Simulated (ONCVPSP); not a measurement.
**Pseudopotential generation for oxygen: ONCV, PBE**

Aim: build the potential from the settings below, then test how well it stands in for the atom: other configurations, scattering, ghost states and the plane-wave cutoff that it needs.

Method: ONCVPSP 4.0.1.1 (patched build), PBE, scalar-relativistic.

## (1) Starting point

The settings as typed:

```
element                 : oxygen (O, Z = 8)
type                    : optimised norm-conserving Vanderbilt (ONCV)
frozen core             : [He]
valence charge          : 6
reference configuration : 2s2 2p4
partial waves           : 2s: rc 0.70 bohr, ncon 4, nbas 7, qcut 8.6 1/bohr, 2 projectors, debl 1.8 Ha; 2p: rc 1.60 bohr, ncon 4, nbas 8, qcut 7.9 1/bohr, 2 projectors, debl 0.4 Ha; d scattering state at 0.05 Ha: rc 1.50 bohr, ncon 5, nbas 9, qcut 4.8 1/bohr, 2 projectors, debl 1.9 Ha
local potential         : polynomial inside 0.70 bohr (lpopt 5, dvloc0 -1 Ha)
core correction         : Teter function fitted to the true core (icmod 2), fcfact 0.25
```

An earlier all-electron run gives the scale for the radii.

All-electron outer shells of the reference configuration (PBE, scalar-relativistic, ld1.x):

```csv
shell,level (eV),outermost node (bohr),outermost maximum (bohr)
1s,-514.70,–,0.13
2s,-23.96,0.28,0.87
2p,-9.03,–,0.82
```

## (2) Generating the potential

O.dat reads:

```
# ATOM AND REFERENCE CONFIGURATION
# atsym  z   nc   nv     iexc    psfile
  O 8.00    1    2        4      upf
#
#   n    l    f
    1    0    2.00
    2    0    2.00
    2    1    4.00
#
# PSEUDOPOTENTIAL AND OPTIMIZATION
# lmax
    2
#
#   l,   rc,      ep,       ncon, nbas, qcut
    0    0.70    0.00    4    7    8.60
    1    1.60    0.00    4    8    7.90
    2    1.50    0.05    5    9    4.80
#
# LOCAL POTENTIAL
# lloc, lpopt,  rc(5),   dvloc0
    4    5    0.70   -1.00
#
# VANDERBILT-KLEINMAN-BYLANDER PROJECTORs
# l, nproj, debl
    0    2    1.80
    1    2    0.40
    2    2    1.90
#
# MODEL CORE CHARGE
# icmod, fcfact, rcfact
    2    0.25    0.80
#
# LOG DERIVATIVE ANALYSIS
# epsh1, epsh2, depsh
   -2.00    5.00    0.02
#
# OUTPUT GRID
# rlmax, drl
    6.00    0.01
#
# TEST CONFIGURATIONS
# ncnf
    4
# nvcnf
#   n    l    f
    2
    2    0    2.00
    2    1    3.00
#
    2
    2    0    2.00
    2    1    2.00
#
    2
    2    0    2.00
    2    1    1.00
#
    2
    2    0    1.00
    2    1    5.00
#
```

Run with:

```sh
oncvpsp.x < O.dat > O.out
```

Output in O.out (without the consistency checks and plot data):

```text
ONCVPSP  (Optimized Norm-Conservinng Vanderbilt PSeudopotential)
scalar-relativistic version 4.0.1.1, modified

#   n    l    f        energy (Ha)
    1    0    2.00    -1.8914769E+01
    2    0    2.00    -8.8057190E-01
    2    1    4.00    -3.3186936E-01

Reference configufation results
  iterations    20
  all-electron total energy (Ha)   -7.50018258D+01

Begin loop to  construct optimized pseudo wave functions
and semi-local pseudopoentials for all angular momenta

   Wellstate for l =  0  n =  3
     eigenvalue =   0.9194
     asymptotic potential =   1.4194
     half-point radius =  2.5929

Calculating optimized projector #   1

 for l=   0

    Fraction of norm inside rc  0.186415
    Optimizing pswf for qcut=   8.61 a_B^-1,  ecut=  37.08 Ha
    Residual kinetic energy error=  2.04D-03 Ha

    Energy error per electron        Cutoff
         Ha          eV             Ha
         0.01000     0.27211       28.43
         0.00100     0.02721       42.09
         0.00010     0.00272      127.92
         0.00001     0.00027      186.38

Calculating optimized projector #   2

 for l=   0

    Fraction of norm inside rc  0.054516
    Optimizing pswf for qcut=   8.61 a_B^-1,  ecut=  37.08 Ha
    Residual kinetic energy error=  1.55D-03 Ha

    Energy error per electron        Cutoff
         Ha          eV             Ha
         0.01000     0.27211       22.55
         0.00100     0.02721       64.58
         0.00010     0.00272      294.02
         0.00001     0.00027      356.92

   Wellstate for l =  1  n =  3
     eigenvalue =   0.0681
     asymptotic potential =   0.5681
     half-point radius = 16.1199

Calculating optimized projector #   1

 for l=   1

    Fraction of norm inside rc  0.748504
    Optimizing pswf for qcut=   7.89 a_B^-1,  ecut=  31.12 Ha
    Residual kinetic energy error=  1.34D-05 Ha

    Energy error per electron        Cutoff
         Ha          eV             Ha
         0.01000     0.27211       18.95
         0.00100     0.02721       23.92
         0.00010     0.00272       27.80
         0.00001     0.00027       33.95

Calculating optimized projector #   2

 for l=   1

    Fraction of norm inside rc  0.024223
    Optimizing pswf for qcut=   7.89 a_B^-1,  ecut=  31.12 Ha
    Residual kinetic energy error=  1.09D-06 Ha

    Energy error per electron        Cutoff
         Ha          eV             Ha
         0.01000     0.27211       10.34
         0.00100     0.02721       17.73
         0.00010     0.00272       23.32
         0.00001     0.00027       27.66

   Wellstate for l =  2  n =  3
     eigenvalue =   0.0500
     asymptotic potential =   0.5500
     half-point radius = 39.1255

   Wellstate for l =  2  n =  4
     eigenvalue =   1.9500
     asymptotic potential =   2.4500
     half-point radius =  3.4713

Calculating optimized projector #   1

 for l=   2

    Fraction of norm inside rc  0.000020
    Optimizing pswf for qcut=   4.81 a_B^-1,  ecut=  11.57 Ha
    Residual kinetic energy error=  1.60D-07 Ha

    Energy error per electron        Cutoff
         Ha          eV             Ha
         0.01000     0.27211        0.01
         0.00100     0.02721        0.11
         0.00010     0.00272        0.44
         0.00001     0.00027        1.82

Calculating optimized projector #   2

 for l=   2

    Fraction of norm inside rc  0.175139
    Optimizing pswf for qcut=   4.81 a_B^-1,  ecut=  11.57 Ha
    Residual kinetic energy error=  7.09D-03 Ha

    Energy error per electron        Cutoff
         Ha          eV             Ha
         0.01000     0.27211       10.52
         0.00100     0.02721       16.84
         0.00010     0.00272       38.34
         0.00001     0.00027      140.19

Construct Vanderbilt / Kleinmman-Bylander projectors

B matrix Hermiticity error, ll=   0
   1   2    9.1774E-05

  Orthonormal projector coefficients  8.9995E+01  9.0916E+00

B matrix Hermiticity error, ll=   1
   1   2    6.5196E-06

  Orthonormal projector coefficients -2.7802E+00 -2.0212E+00

B matrix Hermiticity error, ll=   2
   1   2    3.6127E-07

  Orthonormal projector coefficients -2.0830E+01 -9.2179E+00

Model core correction analysis
  based on d2Exc/dn_idn_j

d2excae - all-electron derivatives

   -5.340139D-02   -4.550065D-02
   -4.550282D-02   -4.343596D-02

d2excps - pseudofunction derivatives with no core correction

   -5.163008D-02   -4.744873D-02
   -4.744967D-02   -4.451099D-02

rms 2nd derivative error    1.723255E-03

amplitude prefactor, scale prefactor
    6.3598    1.2960

d2excps - pseudofunction derivatives with core correction

   -5.152497D-02   -4.748689D-02
   -4.748793D-02   -4.467698D-02

rms 2nd derivative error    1.799090E-03

Pseudoatom total energy  -15.610548

Diagnostic tests using Vanderbilt-Kleinman-Bylander pseudopotentials
  1 or more projectors used as specified by nproj input data

   l    rcore       rmatch      e in        delta e   norm test  slope test

   0   0.7004018   0.7216675  -0.8805719  -0.0000093   1.0000505   1.0000225
   0   0.7004018   0.7216675   0.9194281   0.0000608   1.0002503   1.0002503

   1   1.6086685   1.6575111  -0.3318694  -0.0000022   1.0000362   1.0000438
   1   1.6086685   1.6575111   0.0681306  -0.0000005   1.0000704   1.0000704

   2   1.5062212   1.5519534   0.0500000   0.0000057   1.0000363   1.0000363
   2   1.5062212   1.5519534   1.9500000   0.0000171   1.0001628   1.0001628

 Testing for bound ghosts
   n   l    E NL Schr. Eq   E Basis Diag.   E Cutoff

   1   0       -0.880581       -0.697713    378.95

   2   1       -0.331872       -0.329664    116.82

 Testing for highly-localized positive-energy ghosts
       l    <radius>/rc     E Basis Diag.   E Cutoff

       0        0.790337      375.191053    378.95  WARNING - GHOST(+)

       2        0.469276        3.973730    193.63  WARNING - GHOST(+)

Test configuration 0

   n   l     f        eae           eps        diff
   1   0  2.0000  -18.91476935
   2   0  2.0000   -0.88057190   -0.88058115   -9.25D-06
   2   1  4.0000   -0.33186936   -0.33187152   -2.16D-06

    Total energies and differences
      AE_ref= -7.50018258D+01  AE_tst= -7.50018258D+01  dif=  0.00D+00
      PS_ref= -1.56105485D+01  PS_tst= -1.56105485D+01  dif=  1.60D-14
      PSP excitation error= -1.60D-14

Test configuration 1

   n   l     f        eae           eps        diff
   1   0  2.0000  -19.60819054
   2   0  2.0000   -1.45761465   -1.45709551    5.19D-04
   2   1  3.0000   -0.89851879   -0.89418570    4.33D-03

    Total energies and differences
      AE_ref= -7.50018258D+01  AE_tst= -7.43980121D+01  dif=  6.04D-01
      PS_ref= -1.56105485D+01  PS_tst= -1.50082634D+01  dif=  6.02D-01
      PSP excitation error=  1.53D-03

Test configuration 2

   n   l     f        eae           eps        diff
   1   0  2.0000  -20.49678569
   2   0  2.0000   -2.14418580   -2.13786738    6.32D-03
   2   1  2.0000   -1.58911092   -1.56966468    1.94D-02

    Total energies and differences
      AE_ref= -7.50018258D+01  AE_tst= -7.31637494D+01  dif=  1.84D+00
      PS_ref= -1.56105485D+01  PS_tst= -1.37846461D+01  dif=  1.83D+00
      PSP excitation error=  1.22D-02

Test configuration 3

   n   l     f        eae           eps        diff
   1   0  2.0000  -21.56493167
   2   0  2.0000   -2.92121457   -2.89887107    2.23D-02
   2   1  1.0000   -2.38713604   -2.33421299    5.29D-02

    Total energies and differences
      AE_ref= -7.50018258D+01  AE_tst= -7.11841145D+01  dif=  3.82D+00
      PS_ref= -1.56105485D+01  PS_tst= -1.18392651D+01  dif=  3.77D+00
      PSP excitation error=  4.64D-02

Test configuration 4

   n   l     f        eae           eps        diff
   1   0  2.0000  -18.94122740
   2   0  1.0000   -0.89742521   -0.89879390   -1.37D-03
   2   1  5.0000   -0.34733384   -0.34901814   -1.68D-03

    Total energies and differences
      AE_ref= -7.50018258D+01  AE_tst= -7.44524220D+01  dif=  5.49D-01
      PS_ref= -1.56105485D+01  PS_tst= -1.50612894D+01  dif=  5.49D-01
      PSP excitation error=  1.45D-04
```

It took 2.8 s on 1 thread of Intel Xeon Platinum 8559C, shared host.

Partial waves on a coarse radial grid (AE all-electron, PS pseudo):

```csv
r (bohr),2s AE,2s PS,2p AE,2p PS
0.080,-0.4076,0.0653,0.0713,0.0247
0.160,-0.3492,0.1428,0.2133,0.0956
0.240,-0.1200,0.2386,0.3661,0.2038
0.320,0.1465,0.3534,0.5038,0.3364
0.400,0.3912,0.4844,0.6172,0.4780
0.480,0.5926,0.6224,0.7054,0.6136
0.560,0.7457,0.7509,0.7697,0.7307
0.640,0.8528,0.8530,0.8124,0.8206
0.720,0.9200,0.9200,0.8366,0.8796
0.800,0.9544,0.9543,0.8458,0.9083
0.880,0.9629,0.9628,0.8430,0.9105
0.960,0.9517,0.9517,0.8311,0.8924
1.040,0.9262,0.9261,0.8124,0.8608
1.120,0.8904,0.8904,0.7886,0.8221
1.200,0.8479,0.8479,0.7614,0.7812
1.280,0.8012,0.8012,0.7319,0.7415
1.360,0.7523,0.7523,0.7010,0.7045
1.440,0.7028,0.7027,0.6694,0.6702
1.520,0.6536,0.6536,0.6377,0.6377
1.600,0.6057,0.6057,0.6062,0.6061
1.680,0.5596,0.5596,0.5752,0.5752
1.760,0.5156,0.5156,0.5451,0.5451
1.840,0.4740,0.4740,0.5159,0.5159
1.920,0.4349,0.4349,0.4878,0.4877
2.000,0.3983,0.3983,0.4608,0.4607
2.080,0.3643,0.3643,0.4349,0.4349
```

Densities times 4π (e/bohr³); a dash where the program caps the true core:

```csv
r (bohr),pseudo valence,true core,model core
0.080,1.711,–,51.53
0.240,4.861,–,27.52
0.400,8.643,8.376,7.188
0.560,10.41,0.8278,0.6916
0.720,9.235,0.08592,0.005883
0.880,6.677,0.0092,0.001058
1.040,4.327,0.001012,3.682e-06
1.200,2.694,0.0001138,2.279e-05
1.360,1.685,1.301e-05,4.764e-06
1.520,1.074,1.522e-06,2.22e-07
1.680,0.6908,2e-07,0
1.840,0.4472,0,0
2.000,0.2916,0,0
```

## (3) Transferability, from the output's test configurations

The tests as a table, with energies relative to 2s2 2p4.

```tsv
valence configuration	charge	ΔE all-electron (eV)	error AE − PS (meV)
2s2 2p3	+1	16.431	+42
2s2 2p2	+2	50.017	+332
2s2 2p1	+3	103.884	+1263
2s1 2p5	0	14.950	+3.9
```

## (4) Scattering by logarithmic derivatives

Taken from the files of the generation run. The phase is arctan(r·R′/R) of the radial function R, unwrapped, with energies in Ha. A pole is an energy at which the radial function vanishes at the test radius. The pseudo phase is shifted by a multiple of π to meet the all-electron one at the reference energy. Levels narrower than the energy grid can be missing from the poles. The last column is the largest difference on the grid between −0.5 and +0.5 Ha.

```tsv
channel	radius (bohr)	reference (Ha)	poles AE	poles PS	window around the reference with phases within 0.05 rad (Ha)	largest difference near zero (rad)
s	0.71	-0.88	none	none	the whole range	0.000
p	1.63	-0.33	0.27	0.27	the whole range	0.000
d	1.52	0.05	4.66	3.86	below 3.8	0.000
```

Phases (rad) along the scan:

```csv
E (Ha),d AE,d PS,p AE,p PS
-1.98,1.201,1.201,1.060,1.060
-1.62,1.169,1.169,0.940,0.939
-1.26,1.128,1.128,0.707,0.707
-0.90,1.077,1.076,0.157,0.157
-0.54,1.007,1.007,-0.760,-0.760
-0.18,0.910,0.910,-1.288,-1.288
0.18,0.769,0.769,-1.530,-1.530
0.54,0.551,0.551,-1.683,-1.683
0.90,0.219,0.218,-1.815,-1.815
1.26,-0.218,-0.218,-1.968,-1.969
1.62,-0.633,-0.634,-2.197,-2.200
1.98,-0.930,-0.930,-2.611,-2.622
2.34,-1.124,-1.124,-3.288,-3.311
2.70,-1.253,-1.254,-3.868,-3.889
3.06,-1.344,-1.348,-4.177,-4.193
3.42,-1.413,-1.423,-4.343,-4.356
3.78,-1.468,-1.517,-4.446,-4.457
4.14,-1.513,-4.562,-4.515,-4.526
4.50,-1.554,-4.649,-4.567,-4.578
4.86,-1.592,-4.691,-4.607,-4.619
```

## (5) Convergence and ghost test

Read off the output, the cutoffs (Ha) at which the residual kinetic energy of the hardest occupied pseudo-wave falls to 1 and 0.1 mHa per electron: 42 Ha and 128 Ha.

The program's own ghost test: no bound ghost flagged; GHOST(+) flagged for s at 10209.5 eV, d at 108.1 eV.

Cutoff (Ha) at which the first wave of each channel reaches a given error (Ha per electron):

```csv
error,s,p,d
1.0e-02,28.4,18.9,0.0
3.2e-03,34.6,21.6,0.0
1.0e-03,42.1,23.9,0.1
3.2e-04,76.2,25.9,0.2
1.0e-04,127.9,27.8,0.4
3.2e-05,166.6,29.9,0.8
1.0e-05,186.4,33.9,1.8
```

## (6) Outcome

```
                                                quantity                                                  value
  cutoffs for 1 and 0.1 mHa per electron, occupied waves                                       42 Ha and 128 Ha
                                            bound ghosts                                             none found
                                          GHOST(+) flags  d at 108 eV (1 near or above the test basis's cutoff)
                            largest test error (AE − PS)                                 +1263 meV, for 2s2 2p1
largest phase difference near zero energy, channels read                                              0.000 rad
 rms error of d²Exc/dn², without and with the model core                                      1.72 and 1.80 mHa
```

**Reading.** The worst unpolarised test, 2s2 2p1, is off by 1263 meV on 103.9 eV; by total energies transferability rates as poor. That test lies far up in energy; among those under 40 eV, nearer to bonding, the largest error is 42 meV. The potential is hard: the looser tolerance needs 42 Ha. The tighter tolerance needs 128 Ha, and converged work needs a cutoff nearer that. At the looser tolerance the 2s wave is the slowest; 2p needs 24 Ha. It is free of bound ghosts as far as tested. Near zero energy the phases of the channels with partial waves agree within 0.001 rad. The program also flags highly localised states, GHOST(+) (d). These are tests on the free atom; a crystal test is still owed.
